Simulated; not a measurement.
# CH₃AsO: an energy map over bond length O1–C2 and angle O1–C2–H4, part 2 of 2

A grid of calculations on CH₃AsO, SMILES O=C[AsH2], to see where the energy is lowest and how it rises around there.

RKS BHLYP-D4/def2-TZVP. The steps go on from the part before.

### 5 Point bond length O1–C2 = 1.604 Å, angle O1–C2–H4 = 76.2°

File input.yaml:

```yaml
crystal:
  periodic: [false, false, false]
  atoms:
    - { symbol: O, position_ang: [-0.462172, -2.169779, -0.050127] }
    - { symbol: C, position_ang: [-0.330585, -0.601807, -0.361522] }
    - { symbol: As, position_ang: [-0.282369, 1.385324, -0.35963] }
    - { symbol: H, position_ang: [-0.38012, -1.064957, -1.360384] }
    - { symbol: H, position_ang: [0.787218, 1.460935, -1.42444] }
    - { symbol: H, position_ang: [0.682853, 1.477574, 0.793139] }
basis:
  gaussian: { orbitals: def2-TZVP }
hamiltonian:
  xc: { name: BHLYP }
  dispersion: d4
output:
  forces: true
```

On the command line:

```
> dft run input.yaml --threads 1 --pin off --max-ram 2560MiB --backend cpu --events-out ev --progress --plain --runs-dir out
```

Output:

```text
Warning: RAYON_NUM_THREADS=1 ignored (pool sized by the plan → 1); use --threads N
Engine: dft, x86_64-unknown-linux-gnu
Functional definition: BHLYP
  parameter a = 0.5
  exchange = (1 - a)*b88_x + a*exact_x
  correlation = lyp_c
988 factors; their error is unknown
mean field evaluation 1: about -63960.0125 eV, gradient 5.3e1 eV
mean field evaluation 2: about -63849.5674 eV, gradient 1.8e2 eV
mean field evaluation 4: about -63966.3588 eV, gradient 1.2e1 eV
mean field evaluation 8: about -63966.7319 eV, gradient 2.4e-1 eV
mean field evaluation 16: about -63967.2385 eV, gradient 6.0e-3 eV
mean field -63967.23845022 eV, -2350.7526544941 hartree, gradient 3.4e-5 eV, S^2 0.000000; 0 other end points of the search recorded, 0 dependent functions left out
the calculation of the forces begins
reference -63967.23860470 eV, -2350.7526601711 hartree; 25, 25 occupied and 103, 103 virtual orbitals, 988 factors
Total energy: -63967.34864810 eV, -2350.7567041914 hartree
Atom 0 at    -0.462172    -2.169779    -0.050127 Å, force     0.657272     8.249118     0.957383 eV/Å
Atom 1 at    -0.330585    -0.601807    -0.361522 Å, force    -0.770448    -9.352598    -1.737449 eV/Å
Atom 2 at    -0.282369     1.385324    -0.359630 Å, force    -0.021057    -1.211102     1.015016 eV/Å
Atom 3 at    -0.380120    -1.064957    -1.360384 Å, force     0.176988     2.276957    -0.325022 eV/Å
Atom 4 at     0.787218     1.460935    -1.424440 Å, force    -0.025044    -0.233379     0.035137 eV/Å
Atom 5 at     0.682853     1.477574     0.793139 Å, force    -0.017712     0.271004     0.054936 eV/Å
Dipole moment:     0.168109     1.051210    -0.266382 e Å
```

It took 2.4 s on 1 thread of Intel Xeon 6975P-C (Granite Rapids), shared host; peak memory 0.24 GiB.

Energy on the map's scale: 493 kJ/mol.

### 6 Grid point bond length O1–C2 = 1.144 Å, angle O1–C2–H4 = 127.6°

File input.yaml:

```yaml
crystal:
  periodic: [false, false, false]
  atoms:
    - { symbol: O, position_ang: [-0.383972, -1.382735, 1.03616] }
    - { symbol: C, position_ang: [-0.348783, -0.857259, 0.020594] }
    - { symbol: As, position_ang: [-0.300567, 1.129873, 0.022487] }
    - { symbol: H, position_ang: [-0.398317, -1.320409, -0.978267] }
    - { symbol: H, position_ang: [0.769021, 1.205484, -1.042323] }
    - { symbol: H, position_ang: [0.664655, 1.222122, 1.175256] }
basis:
  gaussian: { orbitals: def2-TZVP }
hamiltonian:
  xc: { name: BHLYP }
  dispersion: d4
output:
  forces: true
```

On the command line:

```
> dft run input.yaml --threads 1 --pin off --max-ram 2560MiB --backend cpu --events-out ev --progress --plain --runs-dir out
```

Output:

```text
Warning: RAYON_NUM_THREADS=1 ignored (pool sized by the plan → 1); use --threads N
[... 5 set-up lines as earlier in the session ...]
988 factors; their error is unknown
mean field evaluation 1: about -63968.3383 eV, gradient 4.3e1 eV
mean field evaluation 2: about -63965.2261 eV, gradient 6.0e1 eV
mean field evaluation 4: about -63971.6524 eV, gradient 3.0e0 eV
mean field evaluation 8: about -63971.6756 eV, gradient 6.3e-2 eV
mean field evaluation 16: about -63972.1938 eV, gradient 1.2e-4 eV
mean field -63972.19377636 eV, -2350.9347593710 hartree, gradient 4.8e-5 eV, S^2 0.000000; 0 other end points of the search recorded, 0 dependent functions left out
the calculation of the forces begins
reference -63972.19393192 eV, -2350.9347650875 hartree; 25, 25 occupied and 103, 103 virtual orbitals, 988 factors
Total energy: -63972.31615778 eV, -2350.9392568053 hartree
Atom 0 at    -0.383972    -1.382735     1.036160 Å, force    -0.194765    -2.853807     3.302370 eV/Å
Atom 1 at    -0.348783    -0.857259     0.020594 Å, force     0.179718     2.880053    -2.984989 eV/Å
Atom 2 at    -0.300567     1.129873     0.022487 Å, force     0.015786     0.355921    -0.396867 eV/Å
Atom 3 at    -0.398317    -1.320409    -0.978267 Å, force    -0.021907    -0.419952     0.121259 eV/Å
Atom 4 at     0.769021     1.205484    -1.042323 Å, force     0.015611     0.104679    -0.022858 eV/Å
Atom 5 at     0.664655     1.222122     1.175256 Å, force     0.005557    -0.066893    -0.018915 eV/Å
Dipole moment:     0.083163     0.127355    -0.354446 e Å
```

It took 2.4 s on 1 thread of Intel Xeon 6975P-C (Granite Rapids), shared host; peak memory 0.25 GiB.

Energy on the map's scale: 14 kJ/mol.

### 7 Energy over the grid

225 points were computed. Energies in kJ/mol, from the relaxed molecule at the same level:

```tsv
angle O1–C2–H4 (°) ↓, bond length O1–C2 (Å) →	0.971	1.029	1.086	1.144	1.202	1.259	1.317	1.374	1.432	1.489	1.547	1.604	1.662	1.719	1.777
166.2	746	551	434	370	343	343	361	390	428	469	513	556	598	637	674
159.8	628	438	326	267	246	251	274	308	351	397	445	493	540	584	626
153.3	531	343	236	181	165	175	203	242	289	339	392	444	495	544	590
146.9	456	271	167	116	104	117	149	192	243	297	353	408	463	514	564
140.5	400	217	115	67	58	75	109	155	209	265	324	382	439	493	545
134.0	362	180	80	33	26	45	81	129	185	243	304	363	422	478	532
127.6	341	160	60	14	7	27	65	114	170	229	291	352	412	469	523
121.2	337	154	54	8	1	21	59	108	164	224	286	347	407	465	520
114.8	348	164	62	15	7	26	63	111	167	226	288	348	409	466	521
108.3	376	189	85	35	25	42	77	124	178	236	297	356	416	472	526
101.9	420	230	122	69	56	69	102	146	198	254	312	370	428	483	536
95.5	483	288	175	117	99	109	137	177	226	279	335	391	446	499	551
89.0	566	365	247	182	158	162	185	220	265	314	366	418	471	521	570
82.6	670	462	335	263	231	228	244	274	313	357	404	453	501	548	594
76.2	796	579	442	360	319	307	316	338	370	408	450	493	538	580	622
```

The largest force on an atom (eV/Å) at each point:

```tsv
angle O1–C2–H4 (°) ↓, bond length O1–C2 (Å) →	0.971	1.029	1.086	1.144	1.202	1.259	1.317	1.374	1.432	1.489	1.547	1.604	1.662	1.719	1.777
166.2	45.2	29.4	18.8	11.9	8.4	7.6	8.5	9.4	9.9	10.1	10.0	9.7	9.2	8.7	8.0
159.8	44.0	27.9	17.2	10.2	6.9	7.4	8.7	9.6	10.1	10.3	10.2	9.9	9.4	8.9	8.2
153.3	43.1	26.7	15.6	8.4	5.8	7.1	8.5	9.5	10.1	10.2	10.1	9.8	9.4	8.8	8.2
146.9	42.4	25.7	14.4	7.0	4.9	6.5	8.2	9.2	9.8	10.2	10.3	10.1	9.7	9.2	8.6
140.5	41.9	25.1	13.5	5.8	3.8	5.9	7.8	9.3	10.2	10.6	10.7	10.5	10.1	9.6	9.0
134.0	41.6	24.6	13.0	4.9	2.8	5.5	7.9	9.5	10.4	10.8	10.9	10.8	10.4	9.9	9.3
127.6	41.5	24.4	12.7	4.4	1.8	5.4	8.0	9.6	10.5	11.0	11.1	10.9	10.6	10.1	9.5
121.2	41.6	24.5	12.7	4.3	1.5	5.4	8.0	9.6	10.6	11.0	11.1	11.0	10.6	10.2	9.5
114.8	42.0	24.8	13.0	4.6	1.9	5.3	7.9	9.5	10.5	10.9	11.1	10.9	10.6	10.1	9.5
108.3	42.5	25.4	13.6	5.4	2.8	5.4	7.7	9.3	10.3	10.8	10.9	10.8	10.5	10.0	9.4
101.9	43.3	26.3	14.5	6.4	3.8	5.9	7.8	9.0	9.9	10.5	10.6	10.5	10.2	9.8	9.2
95.5	44.4	27.4	15.8	7.8	4.7	6.5	8.2	9.3	9.9	10.0	10.2	10.2	9.9	9.5	8.9
89.0	45.8	28.9	17.4	9.5	5.6	7.0	8.5	9.5	10.0	10.2	10.1	9.7	9.4	9.1	8.5
82.6	47.5	30.8	19.3	11.4	6.8	7.2	8.6	9.5	10.0	10.2	10.1	9.8	9.3	8.6	8.0
76.2	49.4	33.0	21.6	13.6	8.6	7.1	8.2	9.2	9.7	9.9	9.8	9.5	9.1	8.5	7.7
```

The dipole moment (D) at each point:

| angle O1–C2–H4 (°) ↓, bond length O1–C2 (Å) → | 0.971 | 1.029 | 1.086 | 1.144 | 1.202 | 1.259 | 1.317 | 1.374 | 1.432 | 1.489 | 1.547 | 1.604 | 1.662 | 1.719 | 1.777 |
| --- | --- | --- | --- | --- | --- | --- | --- | --- | --- | --- | --- | --- | --- | --- | --- |
| 166.2 | 2.78 | 2.47 | 2.29 | 2.22 | 2.23 | 2.30 | 2.40 | 2.52 | 2.65 | 2.79 | 2.94 | 3.10 | 3.26 | 3.43 | 3.60 |
| 159.8 | 2.49 | 2.23 | 2.09 | 2.06 | 2.12 | 2.24 | 2.38 | 2.55 | 2.72 | 2.90 | 3.09 | 3.29 | 3.49 | 3.69 | 3.88 |
| 153.3 | 2.16 | 1.95 | 1.88 | 1.93 | 2.05 | 2.22 | 2.42 | 2.63 | 2.84 | 3.06 | 3.28 | 3.49 | 3.72 | 3.93 | 4.15 |
| 146.9 | 1.84 | 1.70 | 1.71 | 1.83 | 2.03 | 2.26 | 2.50 | 2.74 | 2.99 | 3.23 | 3.47 | 3.70 | 3.93 | 4.16 | 4.39 |
| 140.5 | 1.54 | 1.48 | 1.58 | 1.79 | 2.05 | 2.33 | 2.61 | 2.88 | 3.15 | 3.40 | 3.66 | 3.90 | 4.14 | 4.37 | 4.60 |
| 134.0 | 1.27 | 1.31 | 1.51 | 1.80 | 2.12 | 2.43 | 2.74 | 3.04 | 3.32 | 3.59 | 3.85 | 4.10 | 4.34 | 4.58 | 4.81 |
| 127.6 | 1.05 | 1.20 | 1.50 | 1.85 | 2.21 | 2.56 | 2.89 | 3.20 | 3.49 | 3.77 | 4.03 | 4.28 | 4.53 | 4.77 | 5.00 |
| 121.2 | 0.89 | 1.17 | 1.54 | 1.94 | 2.33 | 2.70 | 3.04 | 3.36 | 3.66 | 3.94 | 4.21 | 4.46 | 4.71 | 4.95 | 5.17 |
| 114.8 | 0.80 | 1.19 | 1.62 | 2.05 | 2.46 | 2.84 | 3.20 | 3.52 | 3.83 | 4.11 | 4.38 | 4.63 | 4.88 | 5.11 | 5.33 |
| 108.3 | 0.78 | 1.25 | 1.72 | 2.17 | 2.60 | 2.99 | 3.35 | 3.68 | 3.99 | 4.27 | 4.54 | 4.79 | 5.03 | 5.26 | 5.48 |
| 101.9 | 0.81 | 1.32 | 1.82 | 2.29 | 2.73 | 3.12 | 3.49 | 3.82 | 4.13 | 4.41 | 4.68 | 4.93 | 5.17 | 5.39 | 5.61 |
| 95.5 | 0.86 | 1.40 | 1.91 | 2.40 | 2.84 | 3.24 | 3.61 | 3.95 | 4.26 | 4.54 | 4.81 | 5.05 | 5.29 | 5.51 | 5.72 |
| 89.0 | 0.88 | 1.44 | 1.97 | 2.48 | 2.94 | 3.35 | 3.72 | 4.05 | 4.37 | 4.65 | 4.91 | 5.15 | 5.39 | 5.60 | 5.80 |
| 82.6 | 0.87 | 1.44 | 2.00 | 2.53 | 3.00 | 3.42 | 3.80 | 4.13 | 4.45 | 4.73 | 4.99 | 5.23 | 5.46 | 5.66 | 5.85 |
| 76.2 | 0.78 | 1.37 | 1.97 | 2.53 | 3.02 | 3.45 | 3.84 | 4.18 | 4.49 | 4.77 | 5.03 | 5.27 | 5.49 | 5.69 | 5.87 |

### 8 Outcome

What follows sums up all 2 parts.

```
                       quantity                                                                                                                                                  value
                   lowest point                                                                                       bond length O1–C2 = 1.202 Å, angle O1–C2–H4 = 121.2°, 1.3 kJ/mol
         highest computed point                                                                       bond length O1–C2 = 0.971 Å, angle O1–C2–H4 = 76.2°, 795 kJ/mol above the lowest
largest force on an atom (eV/Å)    1.5 at bond length O1–C2 = 1.202 Å, angle O1–C2–H4 = 121.2° to 49.4 at bond length O1–C2 = 0.971 Å, angle O1–C2–H4 = 76.2°; 1.5 at the lowest point
              dipole moment (D)  0.78 at bond length O1–C2 = 0.971 Å, angle O1–C2–H4 = 108.3° to 5.87 at bond length O1–C2 = 1.777 Å, angle O1–C2–H4 = 76.2°; 2.33 at the lowest point
        time for the whole task                                                                                                                       9.5 min on 1 thread, shared host
```

The lowest computed point is at bond length O1–C2 = 1.202 Å, angle O1–C2–H4 = 121.2°, 1.3 kJ/mol from the relaxed molecule at the same level. The grid is coarse, so the lowest point of the scanned range may lie between grid points; coordinates that were held can hide deeper minima. No other kind of well shows on this grid. The highest computed point, bond length O1–C2 = 0.971 Å, angle O1–C2–H4 = 76.2°, lies 795 kJ/mol above the lowest. Round the minimum the two coordinates are nearly uncoupled.
